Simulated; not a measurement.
**BrCl (bromine chloride) at HSE06/def2-TZVPPD**

What is the electronic atomisation energy of BrCl (bromine chloride) at HSE06/def2-TZVPPD? 

The calculation is run with an electronic-structure code.

### Step 1. The molecule

BrCl has 2 atoms, charge 0, and is taken as a singlet. SMILES: `ClBr`. Geometry: the measured bond length.

Bond lengths: Cl1–Br2 2.136 Å.

### Step 2. The energy at HSE06/def2-TZVPPD

in.yaml reads:

```yaml
crystal:
  periodic: [false, false, false]
  atoms:
    - {symbol: Cl, position_ang: [0.000000, 0.000000, 0.000000]}
    - {symbol: Br, position_ang: [0.000000, 0.000000, 2.136065]}
basis:
  gaussian:
    orbitals: def2-TZVPPD.json
hamiltonian:
  xc: hse06
accuracy: high
output: {orbitals: {seedname: orbitals}}
```

The basis set def2-TZVPPD is read from a file made from the Basis Set Exchange's data (not shown).

Command:

```bash
$ dft run in.yaml --threads 1 --pin off --max-ram 3480MiB --events-out events.jsonl --progress --plain --runs-dir runs
```

Output:

```text
Warning: RAYON_NUM_THREADS=1 ignored (pool sized by the plan → 1); use --threads N
Functional definition: HSE06
  name "HSE06"
  parameter a = 0.25
  parameter omega = 0.11/bohr
  exchange = pbe_x - a*pbe_x_sr(omega) + a*exact_x_sr(omega)
  correlation = pbe_c
1351 factors; integrals over basis functions are off by at most 4.2e-9 eV
102 factors; integrals over basis functions are off by at most 2.3e-9 eV
mean field evaluation 1: about -82556.3282 eV, gradient 9.6e0 eV
mean field evaluation 2: about -82556.2814 eV, gradient 9.7e0 eV
mean field evaluation 4: about -82556.4668 eV, gradient 4.8e-1 eV
mean field evaluation 8: about -82556.5380 eV, gradient 7.1e-2 eV
mean field evaluation 16: about -82556.5380 eV, gradient 6.6e-6 eV
mean field -82556.53801979 eV, -3033.8968133960 hartree, gradient 4.5e-8 eV, S^2 0.000000; 0 other end points of the search recorded, 0 dependent functions left out
reference -82556.53802462 eV, -3033.8968135735 hartree; 26, 26 occupied and 82, 82 virtual orbitals, 1351 factors
Total energy: -82556.53802462 eV, -3033.8968135735 hartree
```

It took 6.3 s on 1 thread of Arm Neoverse V1, shared host; peak memory 0.28 GiB.

### Step 3. The Br atom, same level

in.yaml reads:

```yaml
crystal:
  periodic: [false, false, false]
  atoms:
    - {symbol: Br, position_ang: [0.000000, 0.000000, 0.000000]}
basis:
  gaussian: {orbitals: def2-TZVPPD.json}
magnetization: {spin_polarized: true, initial_magnetization: 1}
hamiltonian: {xc: {name: HSE06}}
accuracy: high
```

The basis set def2-TZVPPD is read from a file made from the Basis Set Exchange's data (not shown).

Run the same way, it converges to -2573.81663 Eh (log not shown).

### Step 4. The Cl atom at the same level

molecule.yaml reads:

```yaml
crystal:
  periodic: [false, false, false]
  atoms:
    - {symbol: Cl, position_ang: [0.000000, 0.000000, 0.000000]}
basis:
  gaussian:
    orbitals: def2-TZVPPD.json
accuracy: high
magnetization:
  spin_polarized: true
  initial_magnetization: 1
hamiltonian:
  xc: hse06
```

The basis set def2-TZVPPD is read from a file made from the Basis Set Exchange's data (not shown).

Command:

```bash
$ dft run molecule.yaml --threads 1 --pin off --max-ram 3480MiB --events-out events.jsonl --progress --plain --runs-dir runs
```

Output:

```text
Warning: RAYON_NUM_THREADS=1 ignored (pool sized by the plan → 1); use --threads N
Functional definition: HSE06
  name "HSE06"
  parameter a = 0.25
  parameter omega = 0.11/bohr
  exchange = pbe_x - a*pbe_x_sr(omega) + a*exact_x_sr(omega)
  correlation = pbe_c
487 factors; integrals over basis functions are off by at most 2.9e-9 eV
51 factors; integrals over basis functions are off by at most 1.2e-9 eV
mean field evaluation 1: about -12516.8524 eV, gradient 5.0e0 eV
mean field evaluation 2: about -12516.9584 eV, gradient 1.6e0 eV
mean field evaluation 4: about -12516.9671 eV, gradient 7.6e-1 eV
mean field evaluation 8: about -12516.9711 eV, gradient 1.1e-2 eV
mean field evaluation 16: about -12516.9711 eV, gradient 2.2e-7 eV
mean field -12516.97105126 eV, -459.9902018259 hartree, gradient 5.9e-9 eV, S^2 0.754117; 0 other end points of the search recorded, 0 dependent functions left out
reference -12516.97105522 eV, -459.9902019717 hartree; 9, 8 occupied and 42, 43 virtual orbitals, 487 factors
Total energy: -12516.97105522 eV, -459.9902019717 hartree
```

Run time: 1.8 s. Hardware: 1 thread of Arm Neoverse V1, shared host.

### Step 5. Summary of results

At HSE06/def2-TZVPPD:

```
                     quantity           value
       molecule: total energy  -3033.89681 Eh
        molecule: HOMO energy        -8.00 eV
        molecule: LUMO energy        -3.80 eV
      molecule: HOMO–LUMO gap         4.19 eV
        Br atom: total energy  -2573.81663 Eh
                Br atom: ⟨S²⟩           0.753
        Cl atom: total energy   -459.99020 Eh
                Cl atom: ⟨S²⟩           0.754
electronic atomisation energy        2.448 eV
```

Taking the molecule apart into free atoms costs 2.45 eV (56 kcal/mol), before zero-point energy and without spin-orbit coupling.
